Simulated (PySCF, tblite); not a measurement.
# C₂H₁₀OSi₂: bond homolysis, EPR parameters

Wanted: bond homolysis, EPR parameters for C₂H₁₀OSi₂ (`C[SiH2]O[SiH2]C`).

Computed with tblite 0.8.0 and PySCF 2.14.0 and routines of our own; the level stands in each step. Atoms count from 0.

## 1. The system as given

15 atoms, charge 0, multiplicity 1; geometry from: start built from the parent or by distance geometry.

## 2. Relaxing the molecule with GFN2-xTB

The job: settings as JSON, then the geometry in Å.

```
{"job": {"kind": "relax", "xc": "GFN2-xTB", "basis": "xTB"}, "charge": 0, "multiplicity": 1}
C     -2.748400    -0.905200     0.007500
Si    -1.604000     0.536900     0.055700
O      0.013100     0.055300     0.007600
Si     1.501500     0.764000    -0.009800
C      2.859000    -0.501300    -0.099300
H     -3.814500    -0.560900     0.055000
H     -2.596700    -1.580500     0.836700
H     -2.632900    -1.457100    -0.910400
H     -1.798700     1.277400     1.335200
H     -1.881100     1.444400    -1.046300
H      1.656700     1.528100     1.253400
H      1.591200     1.688200    -1.127900
H      2.819400    -1.196500     0.745300
H      3.850900    -0.015200    -0.112800
H      2.775800    -1.061700    -1.033900
```

Run with:

```console
$ OMP_NUM_THREADS=1 python redox_run.py task.json out
```

This one command runs all jobs of the session in turn.

Standard output:

```text
step      E/eV     max force
  0    -462.51871    2.022
  1    -462.62057    0.541
  2    -462.63767    0.345
  3    -462.65000    0.355
  4    -462.66371    0.439
  5    -462.67342    0.275
  6    -462.67843    0.145
  7    -462.68077    0.129
  8    -462.68241    0.116
  9    -462.68355    0.088
 10    -462.68445    0.082
 11    -462.68548    0.088
 12    -462.68709    0.129
 13    -462.68957    0.163
 14    -462.69287    0.158
 15    -462.69660    0.148
 16    -462.70042    0.134
 17    -462.70400    0.145
 18    -462.70656    0.119
 19    -462.70773    0.097
 20    -462.70830    0.086
 21    -462.70888    0.069
 22    -462.70992    0.106
 23    -462.71152    0.127
 24    -462.71339    0.106
 25    -462.71514    0.137
 26    -462.71685    0.143
 27    -462.71911    0.130
 28    -462.72255    0.165
 29    -462.72624    0.153
 30    -462.72933    0.123
 31    -462.73226    0.123
 32    -462.73423    0.119
 33    -462.73623    0.127
 34    -462.73925    0.125
 35    -462.74253    0.136
 36    -462.74519    0.095
 37    -462.74649    0.113
 38    -462.74713    0.084
 39    -462.74777    0.057
 40    -462.74868    0.046
 41    -462.74923    0.044
 42    -462.74961    0.043
 43    -462.74990    0.046
 44    -462.75027    0.039
 45    -462.75078    0.041
 46    -462.75130    0.038
 47    -462.75164    0.042
 48    -462.75187    0.040
 49    -462.75209    0.055
 50    -462.75238    0.060
 51    -462.75273    0.066
 52    -462.75315    0.045
 53    -462.75349    0.050
 54    -462.75381    0.057
 55    -462.75404    0.076
 56    -462.75454    0.048
 57    -462.75614    0.082
 58    -462.75613    0.198
 59    -462.75817    0.155
 60    -462.75900    0.103
 61    -462.76005    0.048
 62    -462.76039    0.071
 63    -462.76122    0.044
 64    -462.76151    0.039
 65    -462.76186    0.032
 66    -462.76198    0.030
 67    -462.76226    0.038
 68    -462.76243    0.046
 69    -462.76267    0.041
 70    -462.76289    0.033
 71    -462.76306    0.030
 72    -462.76315    0.019
 73    -462.76318    0.014
 74    -462.76320    0.009
```

Step by step: (not every step is listed)

```csv
step,energy from step 0 (eV),largest force (eV/Å)
0,0.0000,2.0218
1,-0.1019,0.5407
2,-0.1190,0.3448
3,-0.1313,0.3547
4,-0.1450,0.4388
5,-0.1547,0.2751
6,-0.1597,0.1446
7,-0.1621,0.1291
8,-0.1637,0.1164
14,-0.1742,0.1582
20,-0.1896,0.0862
26,-0.1981,0.1427
32,-0.2155,0.1186
38,-0.2284,0.0835
44,-0.2316,0.0395
50,-0.2337,0.0604
56,-0.2358,0.0482
62,-0.2417,0.0709
68,-0.2437,0.0460
69,-0.2440,0.0413
70,-0.2442,0.0334
71,-0.2443,0.0300
72,-0.2444,0.0191
73,-0.2445,0.0138
74,-0.2445,0.0087
```

Distances of close pairs at the start and the end, largest changes first:

```csv
bond,before (Å),after (Å),change (Å)
Si1–O2,1.688,1.622,-0.066
C0–Si1,1.842,1.897,+0.055
Si3–C4,1.858,1.897,+0.039
C0–H5,1.121,1.086,-0.035
O2–Si3,1.649,1.622,-0.027
Si1–H8,1.491,1.464,-0.027
Si3–H10,1.484,1.464,-0.020
C4–H13,1.105,1.086,-0.019
```

The end geometry stands in the next job.

## 3. Vibrational analysis with GFN2-xTB

The job: settings as JSON, then the geometry in Å.

```
{"job": {"kind": "ir", "xc": "GFN2-xTB", "basis": "xTB"}, "charge": 0, "multiplicity": 1}
C     -1.950281    -1.037231    -0.024501
Si    -1.669264     0.835013     0.097321
O     -0.082144     1.168514     0.088332
Si     1.535127     1.065952     0.030314
C      2.072038    -0.748078    -0.105764
H     -3.008914    -1.278676    -0.006384
H     -1.480888    -1.562426     0.803538
H     -1.537430    -1.444381    -0.944002
H     -2.169711     1.360507     1.369208
H     -2.221096     1.535700    -1.064168
H      2.013252     1.673548     1.273868
H      1.935068     1.825782    -1.155958
H      1.724462    -1.333674     0.741686
H      3.154035    -0.833222    -0.140884
H      1.676920    -1.211349    -1.006432
```

Standard output:

```text
mode    cm-1     km/mol
  1     -21.1      0.02
  2      25.2      3.01
  3      47.5      0.58
  4     114.1      0.03
  5     131.4      1.06
  6     171.6      3.28
  7     251.8     16.75
  8     470.9      0.09
  9     481.2    108.82
 10     529.3      6.04
 11     607.3      1.24
 12     616.7     57.37
 13     685.0    207.53
 14     712.8     32.33
 15     752.2     80.49
 16     765.4     32.65
 17     767.6     27.16
 18     790.1    598.49
 19     818.0      0.22
 20     826.4    189.97
 21     830.6    447.90
 22     861.5      6.61
 23    1095.5    740.59
 24    1373.5      3.11
 25    1377.0     25.51
 26    1485.4      0.47
 27    1489.2      0.00
 28    1491.9      0.12
 29    1494.4      0.55
 30    2220.5      0.65
 31    2230.8    910.63
 32    2241.6    135.93
 33    2249.0    203.19
 34    3027.1      4.73
 35    3028.7     67.67
 36    3029.1     47.08
 37    3032.4      6.75
 38    3045.9     42.23
 39    3046.5     10.24
ZPE 288.516  H(298)-E 316.846  G(298)-E 199.733 kJ/mol  S 392.80 J/(mol K)
```

The strongest bands and the atoms that carry them (share of the mass-weighted mode):

```csv
cm⁻¹,km/mol,atoms
685,207.5,"H11 16 %, H8 16 %, H10 15 %, H9 15 %"
790,598.5,"Si3 16 %, Si1 15 %, H10 11 %, H11 11 %"
826,190.0,"H12 17 %, H7 17 %, H14 17 %, H6 16 %"
831,447.9,"H5 18 %, H13 18 %"
1096,740.6,O2 78 %
2231,910.6,"H9 26 %, H8 24 %, H11 23 %, H10 22 %"
2242,135.9,"H8 28 %, H9 26 %, H10 23 %, H11 21 %"
2249,203.2,"H10 28 %, H11 26 %, H8 23 %, H9 21 %"
```

## 4. Optimising the geometry at PBE0-D3(BJ)/def2-SVP

Settings changed since step 3:

```diff
@@ -1,2 +1,2 @@
-{"job": {"kind": "ir", "xc": "GFN2-xTB", "basis": "xTB"}, "charge": 0, "multiplicity": 1}
+{"job": {"xc": "PBE0", "basis": "def2-SVP", "d3": "d3bj", "grid": 1, "kind": "geom"}, "charge": 0, "multiplicity": 1}
 C     -1.950281    -1.037231    -0.024501
```

Standard output:

```text
step   0  E = -735.80848483  max force = 0.019423
step   1  E = -735.81390748  max force = 0.004637
step   2  E = -735.81439016  max force = 0.002285
step   3  E = -735.81444320  max force = 0.000459
step   4  E = -735.81447469  max force = 0.000477
step   5  E = -735.81439206  max force = 0.001942
step   6  E = -735.81453565  max force = 0.000294
step   7  E = -735.81454507  max force = 0.000192
optimisation converged
```

Run time: 75 s. Hardware: 1 thread of AMD EPYC 7R43, shared host.

Step by step: (the energy doesn't fall at every step)

```csv
step,energy from step 0 (eV),largest force component (eV/Å)
0,0.0000,0.9988
1,-0.1476,0.2384
2,-0.1607,0.1175
3,-0.1621,0.0236
4,-0.1630,0.0245
5,-0.1607,0.0999
6,-0.1647,0.0151
7,-0.1649,0.0099
```

Distances of close pairs at the start and the end, largest changes first:

```csv
bond,before (Å),after (Å),change (Å)
O2–Si3,1.622,1.654,+0.032
Si1–O2,1.622,1.654,+0.032
Si3–H11,1.464,1.495,+0.030
Si1–H9,1.464,1.495,+0.030
Si1–H8,1.464,1.494,+0.030
Si3–H10,1.464,1.494,+0.030
C0–Si1,1.897,1.871,-0.026
Si3–C4,1.897,1.871,-0.025
```

The final coordinates are the input of the step that follows.

```csv
at the end point,value
"rotational constants (GHz, main isotopes)","4.985, 1.741, 1.354"
dipole moment (D),1.73
```

## 5. Single point (C₂H₁₀OSi₂): M06-2X/def2-TZVP

Geometry: PBE0-D3(BJ)/def2-SVP.

The job: settings as JSON, then the geometry in Å.

```
{"job": {"kind": "sp", "xc": "M06-2X", "basis": "def2-TZVP", "grid": 3}, "charge": 0, "multiplicity": 1}
C     -1.862191    -0.991198    -0.091596
Si    -1.665452     0.857364     0.121658
O     -0.069379     1.288770     0.167002
Si     1.562497     1.038327     0.066589
C      1.958633    -0.783997    -0.089256
H     -2.931175    -1.258085    -0.104005
H     -1.384795    -1.541088     0.734215
H     -1.416306    -1.334326    -1.038068
H     -2.310411     1.293537     1.397099
H     -2.325724     1.571150    -1.013434
H      2.202197     1.597497     1.295633
H      2.092068     1.774708    -1.121623
H      1.581388    -1.348402     0.777589
H      3.049405    -0.930777    -0.141271
H      1.514623    -1.213766    -1.000509
```

Standard output:

```text
coarse grid: 53088 points
cycle   1  E = -736.4172665354  dE =  1.849e-01  |g| = 7.019e-01  |ddm| = 2.591e+00
cycle   2  E = -736.3744069682  dE =  4.286e-02  |g| = 8.851e-01  |ddm| = 7.999e-01
cycle   3  E = -736.5105240604  dE = -1.361e-01  |g| = 8.266e-02  |ddm| = 4.807e-01
cycle   4  E = -736.5116440683  dE = -1.120e-03  |g| = 3.603e-02  |ddm| = 6.540e-02
cycle   5  E = -736.5119545561  dE = -3.105e-04  |g| = 4.665e-03  |ddm| = 2.638e-02
cycle   6  E = -736.5119589493  dE = -4.393e-06  |g| = 8.507e-04  |ddm| = 3.726e-03
final grid: 178760 points
cycle   7  E = -736.5121049674  dE = -1.259e-05  |g| = 1.929e-03  |ddm| = 1.128e-02
cycle   8  E = -736.5121053028  dE = -3.354e-07  |g| = 1.415e-03  |ddm| = 1.978e-03
cycle   9  E = -736.5121056134  dE = -3.106e-07  |g| = 4.338e-04  |ddm| = 8.590e-04
cycle  10  E = -736.5121056453  dE = -3.185e-08  |g| = 1.103e-04  |ddm| = 2.498e-04
cycle  11  E = -736.5121056479  dE = -2.634e-09  |g| = 4.620e-05  |ddm| = 9.718e-05
converged SCF energy = -736.5121056479
```

Run time: 39 s. Hardware: 1 thread of AMD EPYC 7R43, shared host; peak memory 0.92 GiB.

## 6. Geometry optimisation with GFN2-xTB

This step treats C₂H₉OSi₂ radical, labelled `[CH2][SiH2]O[SiH2]C` (the label fixes atoms and charge, not where charge and spin sit).

The job: settings as JSON, then the geometry in Å.

```
{"job": {"kind": "relax", "xc": "GFN2-xTB", "basis": "xTB"}, "charge": 0, "multiplicity": 2}
C     -1.845900    -0.997300    -0.096900
Si    -1.676200     0.866000     0.098600
O     -0.051900     1.281200     0.170200
Si     1.560000     1.052900     0.046000
C      1.955400    -0.787800    -0.077900
H     -1.395800    -1.542800     0.725400
H     -1.415900    -1.328500    -1.049100
H     -2.299000     1.302600     1.402100
H     -2.316700     1.564300    -1.014700
H      2.192800     1.594800     1.300900
H      2.085200     1.770700    -1.128500
H      1.572900    -1.355100     0.777500
H      3.038200    -0.928400    -0.124700
H      1.522000    -1.215700    -1.009400
```

Standard output:

```text
step      E/eV     max force
  0    -446.09340    1.645
  1    -446.17889    1.319
  2    -446.27494    0.703
  3    -446.31177    0.505
  4    -446.35724    0.468
  5    -446.37147    0.359
  6    -446.39262    0.323
  7    -446.40355    0.276
  8    -446.41025    0.277
  9    -446.41672    0.263
 10    -446.42400    0.260
 11    -446.42990    0.214
 12    -446.43299    0.109
 13    -446.43432    0.093
 14    -446.43551    0.097
 15    -446.43716    0.124
 16    -446.43951    0.138
 17    -446.44288    0.146
 18    -446.44681    0.155
 19    -446.44992    0.129
 20    -446.45148    0.076
 21    -446.45227    0.075
 22    -446.45304    0.082
 23    -446.45420    0.106
 24    -446.45584    0.115
 25    -446.45708    0.072
 26    -446.45784    0.055
 27    -446.45843    0.058
 28    -446.45891    0.057
 29    -446.45917    0.036
 30    -446.45930    0.032
 31    -446.45938    0.022
 32    -446.45945    0.025
 33    -446.45951    0.017
 34    -446.45956    0.023
 35    -446.45963    0.026
 36    -446.45977    0.044
 37    -446.45998    0.058
 38    -446.46025    0.051
 39    -446.46054    0.045
 40    -446.46089    0.050
 41    -446.46142    0.074
 42    -446.46225    0.102
 43    -446.46319    0.089
 44    -446.46383    0.050
 45    -446.46418    0.046
 46    -446.46447    0.064
 47    -446.46485    0.081
 48    -446.46528    0.063
 49    -446.46561    0.043
 50    -446.46585    0.041
 51    -446.46610    0.063
 52    -446.46646    0.083
 53    -446.46682    0.065
 54    -446.46702    0.026
 55    -446.46706    0.012
 56    -446.46708    0.011
 57    -446.46709    0.013
 58    -446.46712    0.014
 59    -446.46716    0.013
 60    -446.46717    0.008
 61    -446.44270    0.925
 62    -446.46356    0.416
 63    -446.46954    0.282
 64    -446.47121    0.163
 65    -446.47208    0.113
 66    -446.47241    0.074
 67    -446.47259    0.031
 68    -446.47267    0.027
 69    -446.47276    0.039
 70    -446.47283    0.034
 71    -446.47291    0.028
 72    -446.47304    0.045
 73    -446.47330    0.066
 74    -446.47384    0.112
 75    -446.47481    0.159
 76    -446.47613    0.167
 77    -446.47818    0.146
 78    -446.48124    0.166
 79    -446.48189    0.407
 80    -446.48778    0.224
 81    -446.49361    0.207
 82    -446.48402    0.885
 83    -446.50226    0.243
 84    -446.50653    0.161
 85    -446.50802    0.573
 86    -446.51344    0.174
 87    -446.51604    0.148
 88    -446.52195    0.281
 89    -446.52423    0.094
 90    -446.52642    0.087
 91    -446.52960    0.136
 92    -446.53134    0.089
 93    -446.53276    0.098
 94    -446.53527    0.093
 95    -446.53662    0.083
 96    -446.53766    0.098
 97    -446.53839    0.072
 98    -446.53905    0.100
 99    -446.53950    0.070
100    -446.54009    0.047
101    -446.54046    0.050
102    -446.54069    0.031
103    -446.54088    0.031
104    -446.54102    0.027
105    -446.54113    0.024
106    -446.54123    0.019
107    -446.54130    0.012
108    -446.54133    0.017
109    -446.54136    0.017
110    -446.54141    0.016
111    -446.54146    0.017
112    -446.54151    0.016
113    -446.54154    0.014
114    -446.54157    0.018
115    -446.54162    0.023
116    -446.54169    0.025
117    -446.54176    0.023
118    -446.54181    0.017
119    -446.54184    0.017
120    -446.54186    0.015
121    -446.54191    0.018
122    -446.54205    0.024
123    -446.54219    0.028
124    -446.54227    0.019
125    -446.54230    0.012
126    -446.54232    0.010
127    -446.54235    0.012
128    -446.54238    0.016
129    -446.54243    0.018
130    -446.54248    0.019
131    -446.54252    0.020
132    -446.54255    0.017
133    -446.54258    0.013
134    -446.54262    0.012
135    -446.54264    0.014
136    -446.54266    0.014
137    -446.54268    0.013
138    -446.54271    0.011
139    -446.54275    0.015
140    -446.54277    0.009
```

The steps of the relaxation: (not every step is listed)

```csv
step,energy from step 0 (eV),largest force (eV/Å)
0,0.0000,1.6453
1,-0.0855,1.3189
2,-0.1815,0.7034
3,-0.2184,0.5050
4,-0.2638,0.4675
5,-0.2781,0.3589
6,-0.2992,0.3231
7,-0.3102,0.2763
8,-0.3169,0.2770
20,-0.3581,0.0762
32,-0.3661,0.0250
44,-0.3704,0.0497
56,-0.3737,0.0112
68,-0.3793,0.0269
80,-0.3944,0.2242
92,-0.4379,0.0892
104,-0.4476,0.0275
116,-0.4483,0.0252
128,-0.4490,0.0161
135,-0.4492,0.0136
136,-0.4493,0.0137
137,-0.4493,0.0129
138,-0.4493,0.0114
139,-0.4494,0.0154
140,-0.4494,0.0086
```

Distances of close pairs at the start and the end, largest changes first:

```csv
bond,before (Å),after (Å),change (Å)
Si1–O2,1.678,1.624,-0.054
Si3–H9,1.506,1.465,-0.041
Si1–H7,1.509,1.469,-0.040
C0–Si1,1.881,1.846,-0.035
C4–H13,1.113,1.087,-0.026
C0–H6,1.096,1.076,-0.020
O2–Si3,1.633,1.618,-0.015
Si3–C4,1.887,1.897,+0.010
```

The next job starts from the end point, and lists it.

## 7. Harmonic vibrations with GFN2-xTB

The job: settings as JSON, then the geometry in Å.

```
{"job": {"kind": "ir", "xc": "GFN2-xTB", "basis": "xTB"}, "charge": 0, "multiplicity": 2}
C     -1.875424    -0.995862    -0.090461
Si    -1.592292     0.805786     0.193368
O     -0.026230     1.173784    -0.032280
Si     1.589357     1.083258    -0.018832
C      2.145226    -0.728285    -0.104379
H     -2.851545    -1.440594    -0.010750
H     -1.091256    -1.680471    -0.363318
H     -1.911727     1.191956     1.574031
H     -2.297426     1.645657    -0.782069
H      2.037829     1.704067     1.230236
H      2.014474     1.832553    -1.201986
H      1.732100    -1.307076     0.717958
H      3.226756    -0.809701    -0.053038
H      1.825122    -1.199423    -1.030318
```

Standard output:

```text
mode    cm-1     km/mol
  1       7.9      0.01
  2      42.5      2.63
  3      53.7      0.80
  4     133.4      1.29
  5     158.8      1.45
  6     175.3      4.10
  7     254.4     14.21
  8     444.2      4.89
  9     476.9     50.38
 10     534.3      4.33
 11     543.1    115.35
 12     599.2     19.92
 13     616.1     72.33
 14     664.2     77.43
 15     704.3     97.96
 16     753.5    158.79
 17     766.8     21.35
 18     777.9    319.90
 19     788.7    341.39
 20     823.0     99.33
 21     835.2    228.61
 22     860.5     49.27
 23    1095.2    725.78
 24    1374.3     13.49
 25    1387.9      3.67
 26    1492.3      0.40
 27    1494.2      0.29
 28    2163.1    290.56
 29    2202.2    132.33
 30    2224.5    492.87
 31    2249.5    202.87
 32    3027.3     41.12
 33    3029.7     23.45
 34    3047.0     29.94
 35    3097.0      5.15
 36    3140.2     32.43
ZPE 251.444  H(298)-E 279.857  G(298)-E 159.096 kJ/mol  S 405.04 J/(mol K)
```

Which atoms move in the most intense modes:

```csv
cm⁻¹,km/mol,atoms
754,158.8,"H8 19 %, H7 19 %, C4 16 %, Si3 12 %"
778,319.9,"Si3 22 %, H10 20 %, H9 19 %, C4 10 %"
789,341.4,"H8 30 %, H7 30 %"
835,228.6,"C0 27 %, Si1 18 %, H12 16 %"
1095,725.8,"O2 78 %, Si3 11 %"
2163,290.6,"H7 61 %, H8 34 %"
2224,492.9,"H9 76 %, H10 19 %"
2250,202.9,"H10 77 %, H9 20 %"
```

## 8. Relaxing the molecule at PBE0-D3(BJ)/def2-SVP

This step treats C2H9OSi2 radical, labelled `[CH2][SiH2]O[SiH2]C` (the label fixes atoms and charge, not where charge and spin sit).

Settings changed since step 7:

```diff
@@ -1,2 +1,2 @@
-{"job": {"kind": "ir", "xc": "GFN2-xTB", "basis": "xTB"}, "charge": 0, "multiplicity": 2}
+{"job": {"xc": "PBE0", "basis": "def2-SVP", "d3": "d3bj", "grid": 1, "kind": "geom"}, "charge": 0, "multiplicity": 2}
 C     -1.875424    -0.995862    -0.090461
```

Standard output:

```text
step   0  E = -735.13906356  max force = 0.018914
step   1  E = -735.14455478  max force = 0.004175
step   2  E = -735.14504952  max force = 0.001768
step   3  E = -735.14510456  max force = 0.000396
step   4  E = -735.14516700  max force = 0.001105
step   5  E = -735.14465735  max force = 0.006926
step   6  E = -735.14522839  max force = 0.002524
step   7  E = -735.14532123  max force = 0.001472
step   8  E = -735.14542158  max force = 0.000864
step   9  E = -735.14549683  max force = 0.001197
step  10  E = -735.14553222  max force = 0.000671
step  11  E = -735.14557140  max force = 0.000405
step  12  E = -735.14559795  max force = 0.000583
step  13  E = -735.14563274  max force = 0.000481
step  14  E = -735.14566792  max force = 0.000428
step  15  E = -735.14571554  max force = 0.000509
step  16  E = -735.14578448  max force = 0.000660
step  17  E = -735.14578359  max force = 0.000478
step  18  E = -735.14577588  max force = 0.000131
step  19  E = -735.14576760  max force = 0.000342
step  20  E = -735.14577100  max force = 0.000371
step  21  E = -735.14577441  max force = 0.000190
step  22  E = -735.14577651  max force = 0.000131
step  23  E = -735.14577788  max force = 0.000071
optimisation converged
```

Wall time 5 min (1 thread of AMD EPYC 7R43, shared host).

Step by step: (the energy doesn't fall at every step)

```csv
step,energy from step 0 (eV),largest force component (eV/Å)
0,0.0000,0.9726
1,-0.1494,0.2147
2,-0.1629,0.0909
3,-0.1644,0.0204
4,-0.1661,0.0568
5,-0.1522,0.3561
6,-0.1678,0.1298
7,-0.1703,0.0757
8,-0.1730,0.0444
9,-0.1751,0.0616
10,-0.1760,0.0345
11,-0.1771,0.0208
12,-0.1778,0.0300
13,-0.1788,0.0247
14,-0.1797,0.0220
15,-0.1810,0.0262
16,-0.1829,0.0339
17,-0.1829,0.0246
18,-0.1827,0.0067
19,-0.1824,0.0176
20,-0.1825,0.0191
21,-0.1826,0.0098
22,-0.1827,0.0067
23,-0.1827,0.0037
```

Close pairs (by a distance rule), those that changed most:

```csv
bond,before (Å),after (Å),change (Å)
O2–Si3,1.618,1.663,+0.045
Si1–O2,1.624,1.660,+0.035
Si3–H9,1.465,1.497,+0.032
Si3–H10,1.464,1.492,+0.028
Si3–C4,1.897,1.869,-0.027
Si1–H7,1.469,1.496,+0.027
Si1–H8,1.468,1.494,+0.026
C0–H6,1.076,1.097,+0.020
```

The end geometry stands in the next job.

```csv
at the end point,value
point group (found at 0.08 Å tolerance),C1
"rotational constants (GHz, main isotopes)","5.185, 1.772, 1.404"
dipole moment (D),1.62
⟨S²⟩,0.754
```

(Part 1 of 4 ends here.)
